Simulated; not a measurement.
# Nb: one candidate structure, part 2 of 2

Where does Nb go from the start given, simple hexagonal type (P6/mmm, No. 191)?

DFT PBE, scalar-relativistic, plane waves, PAW.

## Step 4: Full relaxation

The input, input.yaml:

```yaml
crystal:
  lattice:
    - [2.8816655958, 0.0, 0.0]
    - [-1.4408327979, 2.4955956112, 0.0]
    - [0.0, 0.0, 2.7175681931]
  atoms:
    - { symbol: Nb, position: [0.0, 0.0, 0.0] }
basis:
  ecutwfc: 420
kpoints:
  mp_grid: { grid: [21, 21, 20] }
hamiltonian:
  xc: pbe
scf:
  occupations: { method: gaussian, width: 0.1 }
output:
  forces: true
  stress: true
  eigenvalues: true
relax:
  adjacent_minimum: "off"
  f_tol: 0.01
  max_steps: 80
  cell: { stress_tol: 0.05 }
```

The program printed:

```text
Warning: RAYON_NUM_THREADS=1 ignored (pool sized by the plan → 1); use --threads N
Engine: dft, x86_64-unknown-linux-gnu
Pseudopotentials: kind: paw
Pseudopotential: Nb, paw, valence charge 13, recommended cutoff 420 eV (normal), Nb.paw
Functional definition: PBE
  parameter kappa = 0.804
  parameter beta = 0.06672455060314922
  exchange = pbe_x(kappa = kappa, mu = beta*pi^2/3)
  correlation = pbe_c(beta = beta)
Crystal: 1 atoms, lattice volume = 19.543 Å³
Basis set: ecut = 420 eV, 393 PW (Γ), exchange–correlation on 40×40×40 points (8 copies of the dense FFT grid, shifted against one another)
Bands: 11, of which v1, the nominal top of the filled ones, is band 7 counted from 1 (6 counted from 0)
Symmetry: 24 space group operations
Space group: P6/mmm (ITA 191), of the structure as read, at distance tolerance 2.7e-5 Å
k-points: 528 of 8820
Non-local potential: Nb, projectors of the file, l = 0: 3, l = 1: 2, l = 2: 2, l = 3: 1
PAW form: soft (Blöchl's): semilocal exchange-correlation on the pseudo side does not see the compensation charge
PAW one-centre angular grid: Nb, 590 points (default); XC on 64 Gauss nodes
Initial density: superposition of atomic densities (neutral atoms: chi_scale 0, normalization atom), corrected by the library's trained network
Initial wavefunctions: pseudopotential atomic-orbital guess
Functional: x = pbe(κ = 0.804, μ = 0.2195149727645171), c = pbe(β = 0.06672455060314922)
SCF iter   1: F=—  HF=-4551.665072 eV  |F-HF|=—  |Δ(HF+E_count)|=         —  Δρ=4.02e-3  dr2=1.90e-3  ethr=1.77e-3  ⟨swp⟩=5.0  Hψ=33874  notcnv=0
preconditioner: auto → none  [metal: Δε(μ)=0.005 eV  Ē_g=6.874 eV  σ=0.100 eV  W_gap=0.03  n_scr=8 (ndim 8)  ℏωp=18.8 eV  f_vac=0.000  D(μ)=1.31/eV (n_scr^D=20)  sad-step TF]
SCF iter   2: F=—  HF=-4551.664911 eV  |F-HF|=—  |Δ(HF+E_count)|=   1.61e-4  Δρ=2.47e-3  dr2=7.45e-4  ethr=1.46e-5  ⟨swp⟩=1.7  Hψ=10841  notcnv=0
SCF iter   3: F=—  HF=-4551.664870 eV  |F-HF|=—  |Δ(HF+E_count)|=   4.06e-5  Δρ=3.92e-4  dr2=2.30e-5  ethr=5.73e-6  ⟨swp⟩=2.1  Hψ=6968  notcnv=0
SCF iter   4: F=—  HF=-4551.664860 eV  |F-HF|=—  |Δ(HF+E_count)|=   9.76e-6  Δρ=1.04e-4  dr2=6.63e-7  ethr=1.77e-7  ⟨swp⟩=3.0  Hψ=9160  notcnv=0
iter 5 did not close the SCF: its close was put off for the readings that it lacked (scf_convergence_deferred on its scf_iter line)
SCF iter   5: F=-4551.664861 eV  HF=-4551.664861 eV  |F-HF|=1.33e-8  |Δ(HF+E_count)|=   2.88e-7  Δρ=2.41e-5  dr2=4.75e-8  ethr=5.10e-9  ⟨swp⟩=1.9  Hψ=8731  notcnv=0
SCF iter   6: F=-4551.664861 eV  HF=-4551.664861 eV  |F-HF|=2.60e-9  |Δ(HF+E_count)|=   2.45e-8  Δρ=6.56e-6  dr2=6.36e-9  ethr=3.65e-10  ⟨swp⟩=2.7  Hψ=21301  notcnv=0
SCF 1 converged in 6 iterations: F = -4551.664861 eV  dr2 = 6.36e-9
relax step   1: F+E_penalty+E_count = -4551.66486072 eV  Δ(F+E_penalty+E_count) = +0.000e0 eV  max|allowed force component| = 0.000e0 eV/Å  Δτ_max = 0.0000 Å  P = -1.144 GPa  Ω = 19.543 Å³  (6 SCF iters, dr2 threshold 1.00e-7 eV, accepted)
Crystal: 1 atoms, lattice volume = 19.038 Å³
Initial density: handed on by an earlier stage of this run
Initial wavefunctions: those handed on with the density
iter 1 solved again at ethr=2.22e-5 eV; its pass at ethr=3.10e-3 eV (dr2=2.89e-3 eV) is discarded
SCF iter   1: F=—  HF=-4551.663596 eV  |F-HF|=—  |Δ(HF+E_count)|=         —  Δρ=3.51e-3  dr2=2.91e-3  ethr=2.22e-5  ⟨swp⟩=1.4  Hψ=43350  notcnv=0
preconditioner: auto → none  [metal: Δε(μ)=0.005 eV  Ē_g=7.059 eV  σ=0.100 eV  W_gap=0.03  n_scr=8 (ndim 8)  ℏωp=19.0 eV  f_vac=0.000  D(μ)=1.17/eV (n_scr^D=8)]
SCF iter   2: F=—  HF=-4551.662681 eV  |F-HF|=—  |Δ(HF+E_count)|=   9.15e-4  Δρ=8.74e-4  dr2=4.80e-5  ethr=2.22e-5  ⟨swp⟩=2.2  Hψ=8301  notcnv=0
SCF iter   3: F=—  HF=-4551.662694 eV  |F-HF|=—  |Δ(HF+E_count)|=   1.31e-5  Δρ=3.81e-4  dr2=8.06e-6  ethr=3.69e-7  ⟨swp⟩=1.2  Hψ=6243  notcnv=0
SCF iter   4: F=-4551.662700 eV  HF=-4551.662700 eV  |F-HF|=2.23e-8  |Δ(HF+E_count)|=   5.94e-6  Δρ=2.67e-5  dr2=8.32e-8  ethr=7.69e-10  ⟨swp⟩=4.0  Hψ=29753  notcnv=0
SCF 2 converged in 4 iterations: F = -4551.662700 eV  dr2 = 8.32e-8
relax step   2: F+E_penalty+E_count = -4551.66269968 eV  Δ(F+E_penalty+E_count) = +2.161e-3 eV  max|allowed force component| = 0.000e0 eV/Å  Δτ_max = 0.0000 Å  P = +2.743 GPa  Ω = 19.038 Å³  energy of the carried Pulay correction = +8.684e-5 eV  (4 SCF iters, dr2 threshold 1.00e-7 eV, rejected (line search))
Crystal: 1 atoms, lattice volume = 19.379 Å³
iter 1 solved again at ethr=6.28e-6 eV; its pass at ethr=3.10e-3 eV (dr2=8.17e-4 eV) is discarded
SCF iter   1: F=—  HF=-4551.667121 eV  |F-HF|=—  |Δ(HF+E_count)|=         —  Δρ=2.02e-3  dr2=9.78e-4  ethr=6.28e-6  ⟨swp⟩=2.0  Hψ=41877  notcnv=0
preconditioner: auto → none  [metal: Δε(μ)=0.008 eV  Ē_g=6.931 eV  σ=0.100 eV  W_gap=0.05  n_scr=8 (ndim 8)  ℏωp=18.9 eV  f_vac=0.000  D(μ)=1.32/eV (n_scr^D=20)]
SCF iter   2: F=—  HF=-4551.666830 eV  |F-HF|=—  |Δ(HF+E_count)|=   2.90e-4  Δρ=4.94e-4  dr2=1.41e-5  ethr=6.28e-6  ⟨swp⟩=2.3  Hψ=8446  notcnv=0
SCF iter   3: F=—  HF=-4551.666832 eV  |F-HF|=—  |Δ(HF+E_count)|=   1.54e-6  Δρ=2.25e-4  dr2=2.99e-6  ethr=1.08e-7  ⟨swp⟩=1.1  Hψ=5934  notcnv=0
SCF iter   4: F=—  HF=-4551.666835 eV  |F-HF|=—  |Δ(HF+E_count)|=   3.09e-6  Δρ=1.30e-5  dr2=1.26e-8  ethr=2.30e-8  ⟨swp⟩=2.1  Hψ=8479  notcnv=0
SCF iter   5: F=—  HF=-4551.666835 eV  |F-HF|=—  |Δ(HF+E_count)|=   4.94e-7  Δρ=2.99e-6  dr2=1.70e-9  ethr=9.72e-11  ⟨swp⟩=2.6  Hψ=9164  notcnv=0
SCF iter   6: F=—  HF=-4551.666835 eV  |F-HF|=—  |Δ(HF+E_count)|=  5.66e-10  Δρ=5.43e-7  dr2=1.88e-11  ethr=1.31e-11  ⟨swp⟩=2.4  Hψ=8720  notcnv=0
SCF iter   7: F=-4551.666835 eV  HF=-4551.666835 eV  |F-HF|=9.09e-13  |Δ(HF+E_count)|=  9.09e-12  Δρ=4.68e-8  dr2=1.30e-13  ethr=1.00e-12  ⟨swp⟩=5.0  Hψ=19660  notcnv=0
SCF 3 converged in 7 iterations: F = -4551.666835 eV  dr2 = 1.30e-13
relax step   3: F+E_penalty+E_count = -4551.66683534 eV  Δ(F+E_penalty+E_count) = -1.975e-3 eV  max|allowed force component| = 0.000e0 eV/Å  Δτ_max = 0.0000 Å  P = +0.053 GPa  Ω = 19.379 Å³  energy of the carried Pulay correction = +2.795e-5 eV  (7 SCF iters, accepted)
Crystal: 1 atoms, lattice volume = 19.386 Å³
iter 1 solved again at ethr=1.77e-8 eV; its pass at ethr=3.10e-3 eV (dr2=2.30e-6 eV) is discarded
SCF iter   1: F=—  HF=-4551.666855 eV  |F-HF|=—  |Δ(HF+E_count)|=         —  Δρ=1.43e-4  dr2=4.93e-6  ethr=1.77e-8  ⟨swp⟩=2.1  Hψ=39500  notcnv=0
eigensolver tolerance schedule calibrated: the retry pair's looser diagonalisation under-reported the residual by θ = 0.53 (0.10/decade); ethr = c·dr2/N_el runs at the constant in force after the calibration composes with the one it found (an armed cap, an earlier calibration), c = 9.7e-2
preconditioner: auto → none  [metal: Δε(μ)=0.002 eV  Ē_g=6.928 eV  σ=0.100 eV  W_gap=0.01  n_scr=8 (ndim 8)  ℏωp=18.9 eV  f_vac=0.000  D(μ)=1.29/eV (n_scr^D=20)]
SCF iter   2: F=—  HF=-4551.666850 eV  |F-HF|=—  |Δ(HF+E_count)|=   5.21e-6  Δρ=3.96e-5  dr2=1.03e-7  ethr=1.77e-8  ⟨swp⟩=2.1  Hψ=8265  notcnv=0
SCF iter   3: F=-4551.666850 eV  HF=-4551.666850 eV  |F-HF|=7.46e-9  |Δ(HF+E_count)|=   1.65e-8  Δρ=1.72e-5  dr2=1.85e-8  ethr=7.45e-10  ⟨swp⟩=4.0  Hψ=15932  notcnv=0
SCF 4 converged in 3 iterations: F = -4551.666850 eV  dr2 = 1.85e-8
relax step   4: F+E_penalty+E_count = -4551.66684970 eV  Δ(F+E_penalty+E_count) = -1.436e-5 eV  max|allowed force component| = 0.000e0 eV/Å  Δτ_max = 0.0000 Å  P = +0.004 GPa  Ω = 19.386 Å³  energy of the carried Pulay correction = +2.676e-5 eV  (3 SCF iters, dr2 threshold 1.00e-7 eV, accepted)
Initial wavefunctions: pseudopotential atomic-orbital guess (no wavefunctions were taken with the density)
iter 1 solved again at ethr=1.97e-8 eV; its pass at ethr=3.10e-3 eV (dr2=2.57e-6 eV) is discarded
SCF iter   1: F=—  HF=-4551.666827 eV  |F-HF|=—  |Δ(HF+E_count)|=         —  Δρ=2.81e-5  dr2=3.26e-8  ethr=1.97e-8  ⟨swp⟩=3.0  Hψ=50994  notcnv=0
preconditioner: auto → none  [metal: Δε(μ)=0.012 eV  Ē_g=6.928 eV  σ=0.100 eV  W_gap=0.07  n_scr=8 (ndim 8)  ℏωp=18.9 eV  f_vac=0.000  D(μ)=1.29/eV (n_scr^D=20)]
SCF iter   2: F=—  HF=-4551.666824 eV  |F-HF|=—  |Δ(HF+E_count)|=   3.83e-6  Δρ=1.33e-5  dr2=6.95e-9  ethr=2.51e-10  ⟨swp⟩=1.5  Hψ=6476  notcnv=0
SCF iter   3: F=—  HF=-4551.666824 eV  |F-HF|=—  |Δ(HF+E_count)|=   4.31e-9  Δρ=1.02e-6  dr2=1.17e-10  ethr=5.35e-11  ⟨swp⟩=2.4  Hψ=8247  notcnv=0
SCF iter   4: F=-4551.666824 eV  HF=-4551.666824 eV  |F-HF|=1.82e-12  |Δ(HF+E_count)|=  1.55e-11  Δρ=3.34e-7  dr2=6.96e-12  ethr=1.00e-12  ⟨swp⟩=5.2  Hψ=21324  notcnv=0
SCF 5 converged in 4 iterations: F = -4551.666824 eV  dr2 = 6.96e-12
relax step   5: F+E_penalty+E_count = -4551.66682358 eV  Δ(F+E_penalty+E_count) = +2.612e-5 eV  max|allowed force component| = 0.000e0 eV/Å  Δτ_max = 0.0000 Å  P = +0.003 GPa  Ω = 19.386 Å³  stress off target by 2.83e-2 GPa  SCF on the basis re-selected at this cell (its energy is not comparable with the rows above)  (4 SCF iters)
basis re-selected at this cell: Δ(F+E_penalty+E_count) = +2.612e-5 eV, ΔP = -0.000 GPa vs the last step (what re-selecting the basis moved, of the pressure what is left beyond the Pulay correction that the steps carried, after the strain that the cell walked since its last selection, with what the two solves' SCF thresholds leave and, on support functions, any second-order correction that the steps lacked; it is no measure of the basis error at this ecutwfc). This SCF's stress stands 2.83e-2 GPa from its target on what of the cell is left free (relax.cell.stress_tol is 5.00e-2 GPa) and its largest allowed force component is 0.00e0 eV/Å (relax.f_tol is 1.00e-2 eV/Å): within both
SCF converged after 4 iterations
Free energy (F): -4551.666824 eV
Harris-Foulkes:  -4551.666824 eV  (|F-HF|=1.82e-12)
Internal energy: -4551.660386 eV  (E = F + TS)
E sigma→0 (E₀):  -4551.663605 eV
Entropy (-TS):   -0.006437 eV (-6.437 meV/atom)
Fermi energy:    16.663552 eV
--- Per-component energies (eV) ---
  E_band       = -87.355855
  E_kinetic    = 394.500902
  E_local      = -763.040474  (includes V_loc(G=0)·N_el)
  E_nonlocal   = 120.660484
  E_hartree    = 240.446568
  E_xc         = -175.145578
  E_vxc        = -212.424540  (∫ρ·V_xc dr)
  E_paw        = -3073.634797  (= ΣΔE_a)
  E_vpaw       = -107.945405  (= ΣTr[D̂ρ^β])
  E_aug_tail   = 0.000007  (compensation charges beyond the density's cutoff)
  E_ewald      = -1295.447498
  E_smearing   = -0.006437  (= −TS)
  E_closure    = 0.000000  (closes the sum)
  Σ components = -4551.666824   (vs F -4551.666824, Δ=0.00e0)
--- Forces (eV/Å), atoms counted from 1 ---
  atom   1  Nb     0.00000000     0.00000000     0.00000000
  max |Σ_I F_I| component: 8.22e-33 eV/Å
--- Stress (GPa, compression-positive) ---
       -0.009019       0.000000       0.000000
       -0.000000      -0.009019       0.000000
        0.000000       0.000000       0.028299
  P = ⅓ Tr σ = 0.0034 GPa (0.034 kbar)
--- Band table (eV; the first three rows and the last of 528) ---
  k-point 0: bands = ["-38.1936", "-13.5628", "-13.5107", "-13.5107", "10.6731", "13.6278", "16.8300", "16.8300", "21.5944", "21.5944", "28.7202"]
  k-point 1: bands = ["-38.1893", "-13.5998", "-13.5076", "-13.5076", "10.7430", "13.7048", "16.8460", "16.8460", "21.4981", "21.4981", "28.7617"]
  k-point 2: bands = ["-38.1767", "-13.7062", "-13.4989", "-13.4989", "10.9428", "13.9345", "16.8928", "16.8928", "21.2299", "21.2299", "28.8853"]
  k-point 527: bands = ["-37.7868", "-14.6700", "-14.2651", "-14.2651", "14.0438", "14.0438", "17.3531", "17.3531", "22.4811", "26.3954", "30.9159"]
--- Relaxed structure (4 steps of the walk, 3 accepted, 1 SCFs on fresh bases) ---
  F+E_penalty+E_count = -4551.66682358 eV   max|allowed force component| = 0.000e0 eV/Å   (the final SCF, on the basis selected at the relaxed cell)
  cell:  # Å, volume = 19.3859 Å³
    - [2.8636482404141446, -3.3030770571199266e-33, 0.0]
    - [-1.4318241202070723, 2.479992123701257, -8.237032179498459e-20]
    - [0.0, -8.969681047762898e-20, 2.7297120419571055]
  atoms:
    - { symbol: Nb, position: [0.0, 0.0, 0.0] }
```

Run time: 26 s. Hardware: 1 thread of an x86-64 CPU, shared host; peak memory 0.47 GiB.

Step by step:

```csv
step,E - E(step 1) (eV/cell),largest force component (eV/Å),pressure (GPa),volume (Å³)
1,0.0000,0.0000,-1.14,19.54
2,0.0022,0.0000,2.74,19.04
3,-0.0020,0.0000,0.05,19.38
4,-0.0020,0.0000,0.00,19.39
5,-0.0020,0.0000,0.00,19.39
```

Step 1 is the start. Step 5 repeats the geometry before it on a plane-wave basis chosen anew for that cell, so its energy need not be comparable with the rows above. The walk judges its steps with a correction for the finite basis (Pulay term) that this column leaves out, so accepted steps can climb here and lower ones be refused.

|  | before | after | change |
| --- | --- | --- | --- |
| a (Å) | 2.882 | 2.864 | -0.6 % |
| b (Å) | 2.882 | 2.864 | -0.6 % |
| c (Å) | 2.718 | 2.730 | +0.4 % |
| volume (Å³/atom) | 19.54 | 19.39 | -0.8 % |
| shortest distance (Å) | 2.718 | 2.730 | +0.4 % |
| space group (0.01 Å) | P6/mmm | P6/mmm | same |

Forces and stress were held to the start's 24 operations: a distortion of lower symmetry was not tested.

## Step 5: Results

The summary covers parts 1 to 2. Changes of volume or cell count from the first structure of part 1.

| quantity | value |
| --- | --- |
| cell | a = 2.864 Å, b = 2.864 Å, c = 2.730 Å, α = 90.00°, β = 90.00°, γ = 120.00° |
| space group | P6/mmm (No. 191) |
| volume | 19.39 Å³/atom |
| gap on the mesh | none (metal) |

The space group stayed P6/mmm, and from the first guess the volume went from 18.56 to 19.39 Å³/atom.
